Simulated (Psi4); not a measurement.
# HfCl4 (hafnium tetrachloride) at MP3/def2-SVP (core potential)

What is the vertical singlet–triplet gap of HfCl4 (hafnium tetrachloride) at MP3/def2-SVP (core potential)? 

The results are computed with Psi4 1.11.

1 further run of the same task is left out (set aside as unsound or not needed). Runs told in other sessions of the task aren't counted.

## Step 1: The molecule

The species is HfCl4 (5 atoms), meant as a singlet with charge 0. SMILES: `[Cl][Hf]([Cl])([Cl])[Cl]`. The coordinates come from a PBE0-D4/def2-TZVP relaxation.

Bond lengths: Cl1–Hf2 2.318 Å, Hf2–Cl3 2.318 Å, Hf2–Cl4 2.318 Å, Hf2–Cl5 2.318 Å. Angles: Cl1–Hf2–Cl3 109.5°, Cl1–Hf2–Cl4 109.5°, Cl1–Hf2–Cl5 109.5°, Cl3–Hf2–Cl4 109.5°, Cl3–Hf2–Cl5 109.5°, Cl4–Hf2–Cl5 109.5°.

## Step 2: A single-point energy at MP3/def2-SVP (core potential)

Contents of input.in:

```
memory 2200 MB

molecule {
  0 1
  Cl    -0.049920    -0.218520     2.307050
  Hf     0.000120    -0.000030     0.000030
  Cl     1.506260    -1.521760    -0.888040
  Cl    -2.112190    -0.411630    -0.860750
  Cl     0.655730     2.151940    -0.558290
  symmetry c1
  no_reorient
  no_com
}

set {
  basis           def2-SVP
  puream          true
  e_convergence   1e-09
  d_convergence   1e-08
  scf_type        pk
  num_frozen_docc 20
  mp_type         conv
}

e, wfn = energy("mp3", return_wfn=True)
```

Started as:

```
$ psi4 -n 1 input.in input.out
```

input.out:

```text
[...]
    !!!  WARNING: ECP capability is in beta. Please check occupations closely.  !!!
[...]
  Running in c1 symmetry.
[...]
  Nuclear repulsion =  428.719924123806152
[...]
  Multiplicity = 1
[...]
  Nalpha       = 40
  Nbeta        = 40
[...]
    Number of basis functions: 104
[...]
   @RHF iter   1: -1885.12853606228327   -5.43002e-01   3.76524e-03 DIIS/ADIIS
[...]
   @RHF iter  11: -1885.23686545289866   -4.32010e-12   5.99863e-09 DIIS
[...]
    Orbital Energies [Eh]
    ---------------------
    Doubly Occupied:
       1A   -104.813451     2A   -104.813418     3A   -104.813415
       4A   -104.813412     5A    -10.577947     6A    -10.577941
       7A    -10.577940     8A    -10.577935     9A     -8.051824
      10A     -8.051813    11A     -8.051810    12A     -8.051806
      13A     -8.050155    14A     -8.050155    15A     -8.050145
      16A     -8.050143    17A     -8.050141    18A     -8.050134
      19A     -8.050131    20A     -8.050130    21A     -3.023500
      22A     -1.700223    23A     -1.700220    24A     -1.700218
      25A     -1.110139    26A     -1.091902    27A     -1.091895
      28A     -1.091891    29A     -0.566962    30A     -0.541430
      31A     -0.541423    32A     -0.541418    33A     -0.523697
      34A     -0.523696    35A     -0.503872    36A     -0.503868
[...]
  @RHF Final Energy: -1885.23686545289866
   => Energetics <=
    Nuclear Repulsion Energy =            428.7199241238061518
    One-Electron Energy =               -3474.1690081248098068
    Two-Electron Energy =                1160.2122185481048291
    Total Energy =                      -1885.2368654528986553
[...]
 Multipole Moments:
 ------------------------------------------------------------------------------------
     Multipole            Electronic (a.u.)      Nuclear  (a.u.)        Total (a.u.)
 ------------------------------------------------------------------------------------
 L = 1.  Multiply by 2.5417464519 to convert [e a0] to [Debye]
 Dipole X            :          0.0013267           -0.0011338            0.0001929
 Dipole Y            :         -0.0003265            0.0002835           -0.0000431
 Dipole Z            :          0.0003474           -0.0002835            0.0000639
 Magnitude           :                                                    0.0002077
[...]
	SCS-MP2 Total Energy (a.u.)        : -1885.93981980304693
	SOS-MP2 Total Energy (a.u.)        : -1885.92052184724139
[...]
	SOS-PI-MP2 Total Energy (a.u.)     : -1885.97311080065242
[...]
	MP2 Total Energy (a.u.)            : -1885.97841571465892
[...]
	SCS-MP3 Total Energy (a.u.)        : -1885.94769225703726
[...]
	MP3 Total Energy (a.u.)            : -1886.00990553062002
[...]
```

Run time: 14 s. Hardware: 1 thread of Intel Xeon Platinum 8375C at 2.90GHz (Ice Lake), shared host; peak memory 0.81 GiB.

## Step 3: The triplet

Contents of input.in:

```
memory 2200 mb

molecule m {
  0 3
  Cl    -0.049920    -0.218520     2.307050
  Hf     0.000120    -0.000030     0.000030
  Cl     1.506260    -1.521760    -0.888040
  Cl    -2.112190    -0.411630    -0.860750
  Cl     0.655730     2.151940    -0.558290
  units angstrom
  symmetry c1
  no_reorient
  no_com
}

set {
  basis def2-SVP
  reference uhf
  puream true
  e_convergence 1e-09
  d_convergence 1e-08
  scf_type pk
  num_frozen_docc 20
  maxiter 100
  mp_type conv
}

energy('mp3')
```

Started as:

```
$ psi4 -i input.in -o input.out -n 1
```

input.out, shortened:

```text
[...]
    !!!  WARNING: ECP capability is in beta. Please check occupations closely.  !!!
[...]
  Running in c1 symmetry.
[...]
  Nuclear repulsion =  428.719924123806152
[...]
  Multiplicity = 3
[...]
  Nalpha       = 41
  Nbeta        = 39
[...]
    Number of basis functions: 104
[...]
   @UHF iter   1: -1884.91127197964170   -3.25738e-01   2.79640e-03 DIIS/ADIIS
[...]
   @UHF iter  64: -1884.99351352212238   -1.13005e-10   8.66876e-09 DIIS
[...]
   @S^2 Observed:                2.028560835E+00
[...]
  @UHF Final Energy: -1884.99351352212238
   => Energetics <=
    Nuclear Repulsion Energy =            428.7199241238061518
    One-Electron Energy =               -3474.6448888987806640
    Two-Electron Energy =                1160.9314512528519572
    Total Energy =                      -1884.9935135221223845
  UHF NO Occupations:
  HONO-2 :   39  A 1.9888682
  HONO-1 :   40  A 1.0000000
  HONO-0 :   41  A 1.0000000
  LUNO+0 :   42  A 0.0111318
  LUNO+1 :   43  A 0.0011144
[...]
 Multipole Moments:
 ------------------------------------------------------------------------------------
     Multipole            Electronic (a.u.)      Nuclear  (a.u.)        Total (a.u.)
 ------------------------------------------------------------------------------------
 L = 1.  Multiply by 2.5417464519 to convert [e a0] to [Debye]
 Dipole X            :         -0.3146857           -0.0011338           -0.3158195
 Dipole Y            :         -1.0087392            0.0002835           -1.0084557
 Dipole Z            :         -0.9117892           -0.0002835           -0.9120726
 Magnitude           :                                                    1.3959231
[...]
	SCS-MP2 Total Energy (a.u.)        : -1885.68279905719328
	SOS-MP2 Total Energy (a.u.)        : -1885.66373000942212
[...]
	SOS-PI-MP2 Total Energy (a.u.)     : -1885.71528512382974
[...]
	MP2 Total Energy (a.u.)            : -1885.72093715273513
[...]
	SCS-MP3 Total Energy (a.u.)        : -1885.69264884695622
[...]
	MP3 Total Energy (a.u.)            : -1885.76033631178666
[...]
```

Wall time 30 s (1 thread of Intel Xeon Platinum 8375C at 2.90GHz (Ice Lake), shared host); peak memory 0.83 GiB.

## Step 4: What came out

At MP3/def2-SVP (core potential), 20 core orbitals frozen:

| quantity | value |
| --- | --- |
| singlet: total energy | -1886.00991 Eh |
| singlet: HOMO energy (Hartree–Fock orbitals) | -13.05 eV |
| singlet: LUMO energy (Hartree–Fock orbitals) | 1.55 eV |
| singlet: HOMO–LUMO gap (Hartree–Fock orbitals) | 14.60 eV |
| singlet: correlation energy (20 core orbitals frozen) | -773.0 mEh |
| triplet: total energy | -1885.76034 Eh |
| triplet: HOMO energy (Hartree–Fock orbitals) (highest over α and β) | -7.04 eV |
| triplet: LUMO energy (Hartree–Fock orbitals) (lowest over α and β) | -5.65 eV |
| triplet: correlation energy (20 core orbitals frozen) | -766.8 mEh |
| triplet: ⟨S²⟩ of the reference determinant | 2.029 |
| vertical energy of the triplet above the singlet | 6.791 eV |

At this shape the triplet lies 6.79 eV (655 kJ/mol) above the singlet.
